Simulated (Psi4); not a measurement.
# SeO2 (selenium dioxide) at HF/cc-pVTZ (sweep point 2)

Aim: the energy change on altering one bond length of SeO2 (selenium dioxide) at HF/cc-pVTZ (sweep point 2), from 2 runs. The job is set up through a Python script.

The calculation is run with Psi4 1.11.

## Step 1: Starting point

SeO2 has 3 atoms, charge 0, and is taken as a singlet. SMILES: `O=[Se]=O`. Geometry: a GFN2-xTB relaxation, a rough one for these elements and not checked as a minimum.

Bond lengths: O1–Se2 1.567 Å, Se2–O3 1.568 Å. Angles: O1–Se2–O3 109.3°.

## Step 2: A single-point energy at HF/cc-pVTZ (sweep point 2)

calc.py reads:

```python
import psi4

psi4.set_memory('1600 MB')
psi4.set_num_threads(1)
psi4.core.set_output_file('run.log', False)

geom = psi4.geometry("""
0 1
O      0.451050    -1.230020     0.101400
Se    -0.535420    -0.070350    -0.271180
O      0.084370     1.300380     0.169780
units angstrom
symmetry c1
""")

psi4.set_options({
    'basis': 'cc-pVTZ',
    'reference': 'rhf',
    'puream': True,
    'scf_type': 'pk',
})

E = psi4.energy('hf')
print(f'hf energy: {E:.10f} Eh')
for k, v in sorted(psi4.core.scalar_variables().items()):
    print(f'{k:45s} {v:18.10f}')
```

Started as:

```
$ python calc.py
```

run.log, cut to the lines that bear on the results:

```text
[...]
  Running in c1 symmetry.
[...]
  Nuclear repulsion =  196.889008916943112
[...]
  Multiplicity = 1
[...]
  Nalpha       = 25
  Nbeta        = 25
[...]
    Number of basis functions: 103
[...]
   @RHF iter   1: -2549.29702516127008   -2.87287e+00   1.19160e-02 ADIIS/DIIS
[...]
   @RHF iter   8: -2549.56894243867373   -8.81137e-08   7.93477e-07 DIIS
[...]
    Orbital Energies [Eh]
    ---------------------
    Doubly Occupied:
       1A   -460.993708     2A    -60.790596     3A    -54.392524
       4A    -54.390392     5A    -54.390094     6A    -20.595031
       7A    -20.594995     8A     -9.062540     9A     -6.797459
      10A     -6.791657    11A     -6.789288    12A     -2.789869
      13A     -2.787556    14A     -2.782778    15A     -2.782271
      16A     -2.777623    17A     -1.418591    18A     -1.325692
      19A     -0.848896    20A     -0.637712    21A     -0.635688
      22A     -0.603153    23A     -0.505487    24A     -0.477038
      25A     -0.476222
[...]
  @RHF Final Energy: -2549.56894243867373
   => Energetics <=
    Nuclear Repulsion Energy =            196.8890089169431121
    One-Electron Energy =               -3940.0425492886938628
    Two-Electron Energy =                1193.5845979330767932
    Total Energy =                      -2549.5689424386737301
[...]
 Multipole Moments:
 ------------------------------------------------------------------------------------
     Multipole            Electronic (a.u.)      Nuclear  (a.u.)        Total (a.u.)
 ------------------------------------------------------------------------------------
 L = 1.  Multiply by 2.5417464519 to convert [e a0] to [Debye]
 Dipole X            :         -4.3026892            2.9036772           -1.3990119
 Dipole Y            :         -0.5067635            0.3417162           -0.1650473
 Dipole Z            :          0.0000000            0.0000000            0.0000000
 Magnitude           :                                                    1.4087140
[...]
```

On the terminal:

```text
hf energy: -2549.5689424387 Eh
CURRENT ENERGY                                  -2549.5689424387
CURRENT REFERENCE ENERGY                        -2549.5689424387
DD SOLVATION ENERGY                                 0.0000000000
HF KINETIC ENERGY                                2549.6002594579
HF POTENTIAL ENERGY                             -5099.1692018965
HF TOTAL ENERGY                                 -2549.5689424387
HF VIRIAL RATIO                                     1.9999877169
NUCLEAR REPULSION ENERGY                          196.8890089169
ONE-ELECTRON ENERGY                             -3940.0425492887
PCM POLARIZATION ENERGY                             0.0000000000
PE ENERGY                                           0.0000000000
SCF ITERATION ENERGY                            -2549.5689424387
SCF ITERATIONS                                      8.0000000000
SCF TOTAL ENERGY                                -2549.5689424387
TWO-ELECTRON ENERGY                              1193.5845979331
```

Wall time 7.8 s (1 thread of AMD EPYC 9R45 (Zen 5), shared host); peak memory 1.2 GiB.

## Step 3: The distorted shape

run.py reads:

```python
import psi4

psi4.set_memory(1600000000)
psi4.set_num_threads(1)
psi4.set_output_file('run.log', False)

molecule = psi4.geometry("""
0 1
O      0.944276    -1.809844     0.287687
Se    -0.535420    -0.070350    -0.271180
O      0.084370     1.300380     0.169780
symmetry c1
""")

options = {'basis': 'cc-pVTZ', 'puream': True, 'scf_type': 'pk'}
psi4.set_options(options)

energy_value, wavefunction = psi4.energy("hf", molecule=molecule, return_wfn=True)
print(f'hf energy: {energy_value:.10f} Eh')
```

Started as:

```
$ python run.py
```

run.log, cut to the lines that bear on the results:

```text
[...]
  Running in c1 symmetry.
[...]
  Nuclear repulsion =  163.526378109984648
[...]
  Multiplicity = 1
[...]
  Nalpha       = 25
  Nbeta        = 25
[...]
    Number of basis functions: 103
[...]
   @RHF iter   1: -2548.83110216596378   -3.38358e+00   1.31917e-02 DIIS/ADIIS
[...]
   @RHF iter  15: -2549.39786764237670   -1.12223e-07   5.81287e-07 DIIS
[...]
    Orbital Energies [Eh]
    ---------------------
    Doubly Occupied:
       1A   -460.980553     2A    -60.779044     3A    -54.380778
       4A    -54.378771     5A    -54.378122     6A    -20.656507
       7A    -20.606592     8A     -9.045652     9A     -6.781359
      10A     -6.775266    11A     -6.769265    12A     -2.774368
      13A     -2.771404    14A     -2.763823    15A     -2.757974
      16A     -2.757244    17A     -1.411060    18A     -1.192125
      19A     -0.884588    20A     -0.633456    21A     -0.616363
      22A     -0.564033    23A     -0.492412    24A     -0.489116
      25A     -0.389335
[...]
  @RHF Final Energy: -2549.39786764237670
   => Energetics <=
    Nuclear Repulsion Energy =            163.5263781099846483
    One-Electron Energy =               -3873.7906300392414778
    Two-Electron Energy =                1160.8663842868795655
    Total Energy =                      -2549.3978676423771503
[...]
 Multipole Moments:
 ------------------------------------------------------------------------------------
     Multipole            Electronic (a.u.)      Nuclear  (a.u.)        Total (a.u.)
 ------------------------------------------------------------------------------------
 L = 1.  Multiply by 2.5417464519 to convert [e a0] to [Debye]
 Dipole X            :         -5.0393939            3.7499548           -1.2894391
 Dipole Y            :          0.8187393           -0.5970464            0.2216929
 Dipole Z            :         -0.0000000           -0.0000000           -0.0000000
 Magnitude           :                                                    1.3083581
[...]
```

Standard output:

```text
hf energy: -2549.3978676424 Eh
```

Run time: 7.8 s. Hardware: 1 thread of AMD EPYC 9R45 (Zen 5), shared host; peak memory 1.2 GiB.

## Step 4: Results

At HF/cc-pVTZ (sweep point 2):

| quantity | value |
| --- | --- |
| first shape: total energy | -2549.56894 Eh |
| first shape: dipole moment | 3.58 D |
| first shape: HOMO energy | -12.96 eV |
| first shape: LUMO energy | -0.46 eV |
| first shape: HOMO–LUMO gap | 12.50 eV |
| distorted shape: total energy | -2549.39787 Eh |
| distorted shape: dipole moment | 3.33 D |
| distorted shape: HOMO energy | -10.59 eV |
| distorted shape: LUMO energy | -1.66 eV |
| distorted shape: HOMO–LUMO gap | 8.93 eV |
| energy change with the O1–Se2 bond stretched from 1.567 to 2.351 Å | 4.655 eV |

With the O1–Se2 bond stretched from 1.567 to 2.351 Å the energy rises by 4.66 eV (107 kcal/mol). The first shape isn't relaxed at this level, so the change isn't measured from a minimum. A restricted reference can't describe the breaking bond well at this length.
